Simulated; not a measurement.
# TiGa2: what a guessed cell relaxes into, part 2 of 3

Aim: relax a trial structure of TiGa2 and see where it ends.

DFT PBE, scalar-relativistic, plane waves, PAW. The steps go on from the part before.

**3. A loose first relaxation**

input.yaml reads:

```yaml
crystal:
  lattice:
    - [0.0, 3.89738216, 3.89738216]
    - [3.89738216, 0.0, 3.89738216]
    - [3.89738216, 3.89738216, 0.0]
  atoms:
    - { symbol: Ti, position: [0.5, 0.5, 0.5] }
    - { symbol: Ti, position: [0.75, 0.75, 0.75] }
    - { symbol: Ga, position: [0.125, 0.125, 0.125] }
    - { symbol: Ga, position: [0.625, 0.125, 0.125] }
    - { symbol: Ga, position: [0.125, 0.125, 0.625] }
    - { symbol: Ga, position: [0.125, 0.625, 0.125] }
basis:
  ecutwfc: 420
kpoints:
  mp_grid: { grid: [4, 4, 4] }
hamiltonian:
  xc: pbe
scf:
  occupations: { method: gaussian, width: 0.1 }
  lower_state_search: "off"
output:
  forces: true
  stress: true
  eigenvalues: true
relax:
  adjacent_minimum: "off"
  f_tol: 0.04
  max_steps: 70
  cell: { stress_tol: 0.4 }
```

Command:

```console
$ dft run input.yaml --threads 1 --pin off --max-ram 2560MiB --backend cpu --events-out ev --progress --plain --runs-dir out
```

Standard output:

```text
Warning: RAYON_NUM_THREADS=1 ignored (pool sized by the plan → 1); use --threads N
Engine: dft, aarch64-unknown-linux-gnu
Pseudopotentials: kind: paw
Pseudopotential: Ti, paw, valence charge 12, recommended cutoff 420 eV (normal), Ti.paw
Pseudopotential: Ga, paw, valence charge 13, recommended cutoff 420 eV (normal), Ga.paw
Functional definition: PBE
  parameter kappa = 0.804
  parameter beta = 0.06672455060314922
  exchange = pbe_x(kappa = kappa, mu = beta*pi^2/3)
  correlation = pbe_c(beta = beta)
Crystal: 6 atoms, lattice volume = 118.399 Å³
Basis set: ecut = 420 eV, 2277 PW (Γ), exchange–correlation on 80×80×80 points (8 copies of the dense FFT grid, shifted against one another)
Bands: 46, of which v1, the nominal top of the filled ones, is band 38 counted from 1 (37 counted from 0)
Symmetry: 48 space group operations
Space group: Fd-3m (ITA 227), of the structure as read, at distance tolerance 4.9e-5 Å
k-points: 8 of 64
Non-local potential: Ti, projectors of the file, l = 0: 3, l = 1: 2, l = 2: 3, l = 3: 1
Non-local potential: Ga, projectors of the file, l = 0: 2, l = 1: 2, l = 2: 3, l = 3: 1
PAW form: soft (Blöchl's): semilocal exchange-correlation on the pseudo side does not see the compensation charge
PAW one-centre angular grid: Ti, 590 points (default); XC on 64 Gauss nodes
PAW one-centre angular grid: Ga, 590 points (default); XC on 64 Gauss nodes
Initial density: superposition of atomic densities (neutral atoms: chi_scale 0, normalization atom), corrected by the library's trained network
Initial wavefunctions: pseudopotential atomic-orbital guess
Functional: x = pbe(κ = 0.804, μ = 0.2195149727645171), c = pbe(β = 0.06672455060314922)
SCF iter   1: F=—  HF=-20131.772017 eV  |F-HF|=—  |Δ(HF+E_count)|=         —  Δρ=2.75e-3  dr2=1.30e-2  ethr=1.77e-3  ⟨swp⟩=6.0  Hψ=1472  notcnv=0
preconditioner: auto → Resta (q_TF=auto, 2.534 Å⁻¹)  ε∞=5.6  [insulator: Δε(μ)=0.217 eV  Ē_g=12.283 eV  σ=0.100 eV  W_gap=0.86  n_scr=26 (ndim 8)  ℏωp=26.4 eV  f_vac=0.000  D(μ)=2.15/eV (n_scr^D=14)  ε∞_Penn≈5.6]
SCF iter   2: F=—  HF=-20131.770750 eV  |F-HF|=—  |Δ(HF+E_count)|=   1.27e-3  Δρ=1.13e-3  dr2=1.92e-3  ethr=1.71e-5  ⟨swp⟩=1.4  Hψ=436  notcnv=0
SCF iter   3: F=—  HF=-20131.770717 eV  |F-HF|=—  |Δ(HF+E_count)|=   3.38e-5  Δρ=3.82e-4  dr2=1.27e-4  ethr=2.53e-6  ⟨swp⟩=3.0  Hψ=597  notcnv=0
SCF iter   4: F=—  HF=-20131.770688 eV  |F-HF|=—  |Δ(HF+E_count)|=   2.84e-5  Δρ=1.74e-4  dr2=3.66e-5  ethr=1.67e-7  ⟨swp⟩=2.0  Hψ=556  notcnv=0
SCF iter   5: F=—  HF=-20131.770690 eV  |F-HF|=—  |Δ(HF+E_count)|=   1.79e-6  Δρ=5.77e-5  dr2=3.65e-6  ethr=4.81e-8  ⟨swp⟩=2.8  Hψ=605  notcnv=0
SCF iter   6: F=-20131.770690 eV  HF=-20131.770690 eV  |F-HF|=8.94e-9  |Δ(HF+E_count)|=   9.18e-8  Δρ=8.19e-6  dr2=8.16e-8  ethr=1.32e-10  ⟨swp⟩=6.9  Hψ=1785  notcnv=0
SCF 1 converged in 6 iterations: F = -20131.770690 eV  dr2 = 8.16e-8
relax step   1: F+E_penalty+E_count = -20131.77068983 eV  Δ(F+E_penalty+E_count) = +0.000e0 eV  max|allowed force component| = 4.048e-18 eV/Å  Δτ_max = 0.0000 Å  P = -14.045 GPa  Ω = 118.399 Å³  (6 SCF iters, dr2 threshold 1.00e-7 eV, accepted)
Crystal: 6 atoms, lattice volume = 101.914 Å³
Basis set: ecut = 420 eV, 1989 PW (Γ), exchange–correlation on 80×80×80 points (8 copies of the dense FFT grid, shifted against one another)
Initial density: handed on by an earlier stage of this run
Initial wavefunctions: those handed on with the density
iter 1 solved again at ethr=3.27e-4 eV; its pass at ethr=3.10e-3 eV (dr2=2.48e-1 eV) is discarded
SCF iter   1: F=—  HF=-20132.964665 eV  |F-HF|=—  |Δ(HF+E_count)|=         —  Δρ=9.03e-3  dr2=2.47e-1  ethr=3.27e-4  ⟨swp⟩=1.0  Hψ=1630  notcnv=0
preconditioner: auto → Resta (q_TF=auto, 2.598 Å⁻¹)  ε∞=6.2  [insulator: Δε(μ)=0.474 eV  Ē_g=12.522 eV  σ=0.100 eV  W_gap=1.00  n_scr=26 (ndim 8)  ℏωp=28.5 eV  f_vac=0.000  D(μ)=0.02/eV (n_scr^D=0)  ε∞_Penn≈6.2]
SCF iter   2: F=—  HF=-20132.922337 eV  |F-HF|=—  |Δ(HF+E_count)|=   4.23e-2  Δρ=4.46e-3  dr2=4.76e-2  ethr=3.25e-4  ⟨swp⟩=2.2  Hψ=494  notcnv=0
SCF iter   3: F=—  HF=-20132.910852 eV  |F-HF|=—  |Δ(HF+E_count)|=   1.15e-2  Δρ=1.82e-3  dr2=5.50e-3  ethr=6.26e-5  ⟨swp⟩=2.0  Hψ=599  notcnv=0
SCF iter   4: F=—  HF=-20132.908298 eV  |F-HF|=—  |Δ(HF+E_count)|=   2.55e-3  Δρ=5.65e-4  dr2=2.42e-4  ethr=7.24e-6  ⟨swp⟩=2.0  Hψ=604  notcnv=0
SCF iter   5: F=—  HF=-20132.908372 eV  |F-HF|=—  |Δ(HF+E_count)|=   7.37e-5  Δρ=1.25e-4  dr2=8.89e-6  ethr=3.19e-7  ⟨swp⟩=2.0  Hψ=608  notcnv=0
SCF iter   6: F=—  HF=-20132.908372 eV  |F-HF|=—  |Δ(HF+E_count)|=   3.96e-8  Δρ=2.90e-5  dr2=7.68e-7  ethr=1.17e-8  ⟨swp⟩=2.0  Hψ=671  notcnv=0
SCF iter   7: F=-20132.908372 eV  HF=-20132.908372 eV  |F-HF|=1.24e-8  |Δ(HF+E_count)|=   1.30e-7  Δρ=4.74e-6  dr2=9.01e-9  ethr=7.89e-10  ⟨swp⟩=6.0  Hψ=1494  notcnv=0
SCF 2 converged in 7 iterations: F = -20132.908372 eV  dr2 = 9.01e-9
relax step   2: F+E_penalty+E_count = -20132.90837225 eV  Δ(F+E_penalty+E_count) = -1.138e0 eV  max|allowed force component| = 1.050e-17 eV/Å  Δτ_max = 0.0000 Å  P = -6.611 GPa  Ω = 101.914 Å³  energy of the carried Pulay correction = +4.289e-3 eV  (7 SCF iters, dr2 threshold 6.00e-7 eV, accepted)
Crystal: 6 atoms, lattice volume = 90.724 Å³
Basis set: ecut = 420 eV, 1807 PW (Γ), exchange–correlation on 80×80×80 points (8 copies of the dense FFT grid, shifted against one another)
iter 1 solved again at ethr=2.39e-4 eV; its pass at ethr=3.10e-3 eV (dr2=1.82e-1 eV) is discarded
SCF iter   1: F=—  HF=-20133.049324 eV  |F-HF|=—  |Δ(HF+E_count)|=         —  Δρ=8.71e-3  dr2=1.81e-1  ethr=2.39e-4  ⟨swp⟩=1.0  Hψ=1608  notcnv=0
preconditioner: auto → Resta (q_TF=auto, 2.649 Å⁻¹)  ε∞=6.3  [insulator: Δε(μ)=0.608 eV  Ē_g=13.069 eV  σ=0.100 eV  W_gap=1.00  n_scr=26 (ndim 8)  ℏωp=30.2 eV  f_vac=0.000  D(μ)=0.00/eV (n_scr^D=0)  ε∞_Penn≈6.3]
SCF iter   2: F=—  HF=-20133.017967 eV  |F-HF|=—  |Δ(HF+E_count)|=   3.14e-2  Δρ=3.82e-3  dr2=3.39e-2  ethr=2.38e-4  ⟨swp⟩=2.2  Hψ=513  notcnv=0
SCF iter   3: F=—  HF=-20133.008955 eV  |F-HF|=—  |Δ(HF+E_count)|=   9.01e-3  Δρ=1.72e-3  dr2=4.16e-3  ethr=4.46e-5  ⟨swp⟩=2.0  Hψ=600  notcnv=0
SCF iter   4: F=—  HF=-20133.007140 eV  |F-HF|=—  |Δ(HF+E_count)|=   1.81e-3  Δρ=5.62e-4  dr2=1.74e-4  ethr=5.47e-6  ⟨swp⟩=2.0  Hψ=604  notcnv=0
SCF iter   5: F=—  HF=-20133.007231 eV  |F-HF|=—  |Δ(HF+E_count)|=   9.08e-5  Δρ=1.17e-4  dr2=6.71e-6  ethr=2.29e-7  ⟨swp⟩=2.0  Hψ=608  notcnv=0
SCF iter   6: F=—  HF=-20133.007229 eV  |F-HF|=—  |Δ(HF+E_count)|=   2.09e-6  Δρ=2.64e-5  dr2=6.22e-7  ethr=7.89e-10  ⟨swp⟩=6.9  Hψ=1713  notcnv=0
SCF iter   7: F=-20133.007229 eV  HF=-20133.007229 eV  |F-HF|=7.44e-9  |Δ(HF+E_count)|=   2.03e-7  Δρ=4.07e-6  dr2=6.46e-9  ethr=7.89e-10  ⟨swp⟩=5.0  Hψ=1423  notcnv=0
SCF 3 converged in 7 iterations: F = -20133.007229 eV  dr2 = 6.46e-9
relax step   3: F+E_penalty+E_count = -20133.00722926 eV  Δ(F+E_penalty+E_count) = -9.886e-2 eV  max|allowed force component| = 3.200e-17 eV/Å  Δτ_max = 0.0000 Å  P = +5.177 GPa  Ω = 90.724 Å³  energy of the carried Pulay correction = +7.588e-3 eV  (7 SCF iters, dr2 threshold 6.00e-7 eV, accepted)
Crystal: 6 atoms, lattice volume = 95.320 Å³
Basis set: ecut = 420 eV, 1837 PW (Γ), exchange–correlation on 80×80×80 points (8 copies of the dense FFT grid, shifted against one another)
iter 1 solved again at ethr=5.67e-5 eV; its pass at ethr=3.10e-3 eV (dr2=4.31e-2 eV) is discarded
SCF iter   1: F=—  HF=-20133.076845 eV  |F-HF|=—  |Δ(HF+E_count)|=         —  Δρ=4.09e-3  dr2=4.31e-2  ethr=5.67e-5  ⟨swp⟩=1.0  Hψ=1685  notcnv=0
preconditioner: auto → Resta (q_TF=auto, 2.627 Å⁻¹)  ε∞=6.0  [insulator: Δε(μ)=0.531 eV  Ē_g=13.229 eV  σ=0.100 eV  W_gap=1.00  n_scr=26 (ndim 8)  ℏωp=29.5 eV  f_vac=0.000  D(μ)=0.01/eV (n_scr^D=0)  ε∞_Penn≈6.0]
SCF iter   2: F=—  HF=-20133.069644 eV  |F-HF|=—  |Δ(HF+E_count)|=   7.20e-3  Δρ=1.70e-3  dr2=7.34e-3  ethr=5.67e-5  ⟨swp⟩=2.1  Hψ=443  notcnv=0
SCF iter   3: F=—  HF=-20133.067689 eV  |F-HF|=—  |Δ(HF+E_count)|=   1.95e-3  Δρ=7.73e-4  dr2=8.68e-4  ethr=9.66e-6  ⟨swp⟩=2.0  Hψ=597  notcnv=0
SCF iter   4: F=—  HF=-20133.067315 eV  |F-HF|=—  |Δ(HF+E_count)|=   3.74e-4  Δρ=2.64e-4  dr2=4.43e-5  ethr=1.14e-6  ⟨swp⟩=2.0  Hψ=604  notcnv=0
SCF iter   5: F=—  HF=-20133.067325 eV  |F-HF|=—  |Δ(HF+E_count)|=   1.07e-5  Δρ=6.04e-5  dr2=1.74e-6  ethr=5.83e-8  ⟨swp⟩=2.0  Hψ=608  notcnv=0
SCF iter   6: F=-20133.067325 eV  HF=-20133.067325 eV  |F-HF|=6.73e-8  |Δ(HF+E_count)|=   9.01e-9  Δρ=1.18e-5  dr2=1.29e-7  ethr=7.89e-10  ⟨swp⟩=5.9  Hψ=1575  notcnv=0
SCF 4 converged in 6 iterations: F = -20133.067325 eV  dr2 = 1.29e-7
relax step   4: F+E_penalty+E_count = -20133.06732531 eV  Δ(F+E_penalty+E_count) = -6.010e-2 eV  max|allowed force component| = 3.113e-17 eV/Å  Δτ_max = 0.0000 Å  P = -0.626 GPa  Ω = 95.320 Å³  energy of the carried Pulay correction = +6.191e-3 eV  (6 SCF iters, dr2 threshold 6.00e-7 eV, accepted)
Crystal: 6 atoms, lattice volume = 94.767 Å³
iter 1 solved again at ethr=6.98e-7 eV; its pass at ethr=3.10e-3 eV (dr2=5.30e-4 eV) is discarded
SCF iter   1: F=—  HF=-20133.068713 eV  |F-HF|=—  |Δ(HF+E_count)|=         —  Δρ=4.52e-4  dr2=5.25e-4  ethr=6.98e-7  ⟨swp⟩=2.1  Hψ=1497  notcnv=0
preconditioner: auto → Resta (q_TF=auto, 2.630 Å⁻¹)  ε∞=6.1  [insulator: Δε(μ)=0.547 eV  Ē_g=13.114 eV  σ=0.100 eV  W_gap=1.00  n_scr=26 (ndim 8)  ℏωp=29.5 eV  f_vac=0.000  D(μ)=0.00/eV (n_scr^D=0)  ε∞_Penn≈6.1]
SCF iter   2: F=—  HF=-20133.068622 eV  |F-HF|=—  |Δ(HF+E_count)|=   9.04e-5  Δρ=1.93e-4  dr2=9.20e-5  ethr=6.91e-7  ⟨swp⟩=2.6  Hψ=537  notcnv=0
SCF iter   3: F=—  HF=-20133.068598 eV  |F-HF|=—  |Δ(HF+E_count)|=   2.46e-5  Δρ=8.94e-5  dr2=1.19e-5  ethr=1.21e-7  ⟨swp⟩=2.0  Hψ=601  notcnv=0
iter 4 did not close the SCF: its close was put off for the readings that it lacked (scf_convergence_deferred on its scf_iter line)
SCF iter   4: F=-20133.068593 eV  HF=-20133.068593 eV  |F-HF|=1.13e-8  |Δ(HF+E_count)|=   5.10e-6  Δρ=2.94e-5  dr2=5.39e-7  ethr=1.57e-8  ⟨swp⟩=2.0  Hψ=604  notcnv=0
iter 5 did not close the SCF: its close was put off for the readings that it lacked (scf_convergence_deferred on its scf_iter line)
SCF iter   5: F=-20133.068593 eV  HF=-20133.068593 eV  |F-HF|=1.17e-8  |Δ(HF+E_count)|=   2.34e-7  Δρ=6.49e-6  dr2=2.05e-8  ethr=7.09e-10  ⟨swp⟩=2.0  Hψ=608  notcnv=0
SCF iter   6: F=-20133.068593 eV  HF=-20133.068593 eV  |F-HF|=9.35e-10  |Δ(HF+E_count)|=   2.94e-9  Δρ=1.37e-6  dr2=1.77e-9  ethr=2.70e-11  ⟨swp⟩=1.2  Hψ=1074  notcnv=0
SCF 5 converged in 6 iterations: F = -20133.068593 eV  dr2 = 1.77e-9
relax step   5: F+E_penalty+E_count = -20133.06859290 eV  Δ(F+E_penalty+E_count) = -1.268e-3 eV  max|allowed force component| = 2.737e-17 eV/Å  Δτ_max = 0.0000 Å  P = -0.008 GPa  Ω = 94.767 Å³  energy of the carried Pulay correction = +6.356e-3 eV  (6 SCF iters, dr2 threshold 6.00e-7 eV, accepted)
Basis set: ecut = 420 eV, 1837 PW (Γ), exchange–correlation on 72×72×72 points (8 copies of the dense FFT grid, shifted against one another)
Initial wavefunctions: pseudopotential atomic-orbital guess (no wavefunctions were taken with the density)
iter 1 solved again at ethr=6.03e-8 eV; its pass at ethr=3.10e-3 eV (dr2=4.58e-5 eV) is discarded
SCF iter   1: F=—  HF=-20133.062107 eV  |F-HF|=—  |Δ(HF+E_count)|=         —  Δρ=3.13e-4  dr2=2.77e-5  ethr=6.03e-8  ⟨swp⟩=3.0  Hψ=2183  notcnv=0
preconditioner: auto → Resta (q_TF=auto, 2.630 Å⁻¹)  ε∞=6.1  [insulator: Δε(μ)=0.546 eV  Ē_g=13.128 eV  σ=0.100 eV  W_gap=1.00  n_scr=26 (ndim 8)  ℏωp=29.5 eV  f_vac=0.000  D(μ)=0.00/eV (n_scr^D=0)  ε∞_Penn≈6.1]
SCF iter   2: F=—  HF=-20133.062112 eV  |F-HF|=—  |Δ(HF+E_count)|=   5.16e-6  Δρ=2.98e-4  dr2=3.70e-5  ethr=3.65e-8  ⟨swp⟩=2.0  Hψ=576  notcnv=0
SCF iter   3: F=—  HF=-20133.062131 eV  |F-HF|=—  |Δ(HF+E_count)|=   1.89e-5  Δρ=5.78e-5  dr2=1.50e-6  ethr=3.65e-8  ⟨swp⟩=2.0  Hψ=589  notcnv=0
SCF iter   4: F=—  HF=-20133.062105 eV  |F-HF|=—  |Δ(HF+E_count)|=   2.59e-5  Δρ=1.11e-5  dr2=6.52e-8  ethr=1.97e-9  ⟨swp⟩=2.0  Hψ=608  notcnv=0
SCF iter   5: F=—  HF=-20133.062105 eV  |F-HF|=—  |Δ(HF+E_count)|=   2.47e-7  Δρ=3.49e-6  dr2=5.41e-9  ethr=8.58e-11  ⟨swp⟩=2.0  Hψ=587  notcnv=0
SCF iter   6: F=-20133.062105 eV  HF=-20133.062105 eV  |F-HF|=9.46e-11  |Δ(HF+E_count)|=   9.83e-9  Δρ=5.78e-7  dr2=7.81e-11  ethr=5.05e-12  ⟨swp⟩=4.0  Hψ=1277  notcnv=0
SCF 6 converged in 6 iterations: F = -20133.062105 eV  dr2 = 7.81e-11
relax step   6: F+E_penalty+E_count = -20133.06210535 eV  Δ(F+E_penalty+E_count) = +6.488e-3 eV  max|allowed force component| = 2.621e-17 eV/Å  Δτ_max = 0.0000 Å  P = -0.019 GPa  Ω = 94.767 Å³  stress off target by 1.86e-2 GPa  SCF on the basis re-selected at this cell (its energy is not comparable with the rows above)  (6 SCF iters)
basis re-selected at this cell: Δ(F+E_penalty+E_count) = +6.488e-3 eV, ΔP = -0.011 GPa vs the last step (what re-selecting the basis moved, of the pressure what is left beyond the Pulay correction that the steps carried, after the strain that the cell walked since its last selection, with what the two solves' SCF thresholds leave and, on support functions, any second-order correction that the steps lacked; it is no measure of the basis error at this ecutwfc). The dense FFT grid was sized anew with the basis: this SCF ran on 36×36×36 points, the steps before it on 40×40×40, so part of this shift can come from that change (see relax.cell in the input reference). This SCF's stress stands 1.86e-2 GPa from its target on what of the cell is left free (relax.cell.stress_tol is 4.00e-1 GPa) and its largest allowed force component is 2.62e-17 eV/Å (relax.f_tol is 4.00e-2 eV/Å): within both
SCF converged after 6 iterations
Free energy (F): -20133.062105 eV
Harris-Foulkes:  -20133.062105 eV  (|F-HF|=9.46e-11)
Internal energy: -20133.062088 eV  (E = F + TS)
E sigma→0 (E₀):  -20133.062096 eV
Entropy (-TS):   -0.000018 eV (-0.003 meV/atom)
Fermi energy:    13.454307 eV
--- Per-component energies (eV) ---
  E_band       = -303.847934
  E_kinetic    = 1010.825932
  E_local      = -8358.035332  (includes V_loc(G=0)·N_el)
  E_nonlocal   = 1712.746117
  E_hartree    = 3895.416262
  E_xc         = -475.139841
  E_vxc        = -481.197291  (∫ρ·V_xc dr)
  E_paw        = -10046.297868  (= ΣΔE_a)
  E_vpaw       = -1979.020124  (= ΣTr[D̂ρ^β])
  E_aug_tail   = -0.000146  (compensation charges beyond the density's cutoff)
  E_ewald      = -7872.577211
  E_smearing   = -0.000018  (= −TS)
  E_closure    = -0.000000  (closes the sum)
  Σ components = -20133.062105   (vs F -20133.062105, Δ=0.00e0)
--- Forces (eV/Å), atoms counted from 1 ---
  atom   1  Ti     0.00000000     0.00000000     0.00000000
  atom   2  Ti    -0.00000000    -0.00000000    -0.00000000
  atom   3  Ga     0.00000000    -0.00000000     0.00000000
  atom   4  Ga    -0.00000000     0.00000000    -0.00000000
  atom   5  Ga    -0.00000000     0.00000000    -0.00000000
  atom   6  Ga    -0.00000000     0.00000000     0.00000000
  max |Σ_I F_I| component: 9.25e-18 eV/Å
--- Stress (GPa, compression-positive) ---
       -0.018649      -0.000000      -0.000000
       -0.000000      -0.018649      -0.000000
       -0.000000      -0.000000      -0.018649
  P = ⅓ Tr σ = -0.0186 GPa (-0.186 kbar)
--- Band table (eV; the first three rows and the last of 8) ---
  k-point 0: bands = ["-43.7135", "-43.6808", "-20.0106", "-20.0106", "-20.0106", "-19.9202", "-19.9202", "-19.9202", "-2.6583", "-2.2981", "-2.2981", "-2.2981", "-2.2006", "-2.2006", "-1.9344", "-1.9344", "-1.9344", "-1.6871", "-1.6871", "-1.6871", "-1.6869", "-1.6869", "-1.6869", "-1.6683", "-1.6683", "-1.4392", "-1.4392", "-1.4392", "1.5226", "8.1579", "9.9267", "9.9267", "9.9267", "9.9360", "9.9360", "9.9360", "10.8188", "10.8188", "14.3176", "14.6271", "14.6271", "14.6271", "15.0481", "15.0481", "16.3524", "16.3524"]
  k-point 1: bands = ["-43.7101", "-43.6842", "-20.0157", "-20.0157", "-20.0097", "-19.9225", "-19.9152", "-19.9152", "-2.5659", "-2.2696", "-2.2479", "-2.2479", "-2.1395", "-2.1395", "-1.9350", "-1.9022", "-1.9022", "-1.7937", "-1.7321", "-1.7321", "-1.6914", "-1.6914", "-1.6881", "-1.6752", "-1.6752", "-1.5457", "-1.5457", "-1.4392", "1.9861", "6.1948", "8.9493", "8.9493", "8.9680", "10.5142", "10.5142", "11.8186", "11.8186", "12.4114", "14.3738", "14.7742", "14.7742", "14.8834", "14.8834", "15.1394", "15.5236", "15.5236"]
  k-point 2: bands = ["-43.7053", "-43.6889", "-20.0203", "-20.0203", "-20.0094", "-19.9240", "-19.9107", "-19.9107", "-2.4678", "-2.2220", "-2.2220", "-2.1803", "-1.9680", "-1.9353", "-1.9317", "-1.9317", "-1.9226", "-1.9226", "-1.7912", "-1.7912", "-1.7439", "-1.7439", "-1.6893", "-1.6788", "-1.6788", "-1.6629", "-1.6629", "-1.4393", "2.8669", "4.4648", "8.5744", "8.5744", "8.7646", "10.7711", "10.7711", "12.5112", "12.5112", "12.6840", "14.4168", "14.4168", "14.8817", "15.2066", "15.2066", "15.2884", "15.2884", "16.2788"]
  k-point 7: bands = ["-43.6971", "-43.6971", "-20.0309", "-20.0309", "-19.9662", "-19.9662", "-19.9011", "-19.9011", "-2.2338", "-2.2338", "-2.1802", "-2.1802", "-1.9935", "-1.9935", "-1.9579", "-1.9579", "-1.8420", "-1.8420", "-1.8322", "-1.8322", "-1.7547", "-1.7547", "-1.6940", "-1.6940", "-1.6863", "-1.6863", "-1.6276", "-1.6276", "3.8705", "3.8705", "7.0521", "7.0521", "11.2397", "11.2397", "11.3820", "11.3820", "13.1173", "13.1173", "13.8283", "13.8283", "14.3804", "14.3804", "15.5459", "15.5459", "15.9627", "15.9627"]
--- Relaxed structure (5 steps of the walk, 5 accepted, 1 SCFs on fresh bases) ---
  F+E_penalty+E_count = -20133.06210535 eV   max|allowed force component| = 2.621e-17 eV/Å   (the final SCF, on the basis selected at the relaxed cell)
  cell:  # Å, volume = 94.7665 Å³
    - [1.5031347445636042e-33, 3.618608739031246, 3.618608739031246]
    - [3.618608739031246, 1.1591971426243415e-33, 3.618608739031246]
    - [3.618608739031246, 3.618608739031246, 1.6432574806088276e-33]
  atoms:
    - { symbol: Ti, position: [0.5, 0.5, 0.5] }
    - { symbol: Ti, position: [0.7500000000000001, 0.7500000000000001, 0.7500000000000001] }
    - { symbol: Ga, position: [0.125, 0.125, 0.125] }
    - { symbol: Ga, position: [0.6250000000000001, 0.125, 0.12499999999999994] }
    - { symbol: Ga, position: [0.125, 0.125, 0.6250000000000001] }
    - { symbol: Ga, position: [0.125, 0.6250000000000001, 0.12499999999999994] }
```

Wall time 20 s (1 thread of Arm Neoverse V1, shared host); peak memory 0.4 GiB.

Step by step:

| step | E - E(step 1) (eV/cell) | largest force component (eV/Å) | pressure (GPa) | volume (Å³) |
| --- | --- | --- | --- | --- |
| 1 | 0.0000 | 0.0000 | -14.04 | 118.40 |
| 2 | -1.1377 | 0.0000 | -6.61 | 101.91 |
| 3 | -1.2365 | 0.0000 | 5.18 | 90.72 |
| 4 | -1.2966 | 0.0000 | -0.63 | 95.32 |
| 5 | -1.2979 | 0.0000 | -0.01 | 94.77 |
| 6 | -1.2914 | 0.0000 | -0.02 | 94.77 |

Step 1 is the start. Step 6 repeats the geometry before it on a plane-wave basis chosen anew for that cell, so its energy need not be comparable with the rows above.

Lengths and angles in the start's conventional setting:

|  | before | after | change |
| --- | --- | --- | --- |
| a (Å) | 7.795 | 7.237 | -7.2 % |
| b (Å) | 7.795 | 7.237 | -7.2 % |
| c (Å) | 7.795 | 7.237 | -7.2 % |
| volume (Å³/atom) | 19.73 | 15.79 | -20.0 % |
| shortest distance (Å) | 2.756 | 2.559 | -7.2 % |
| space group (0.01 Å) | Fd-3m | Fd-3m | same |

Forces and stress were held to the start's 48 operations: a distortion of lower symmetry was not tested.

[end of part 2 of 3]
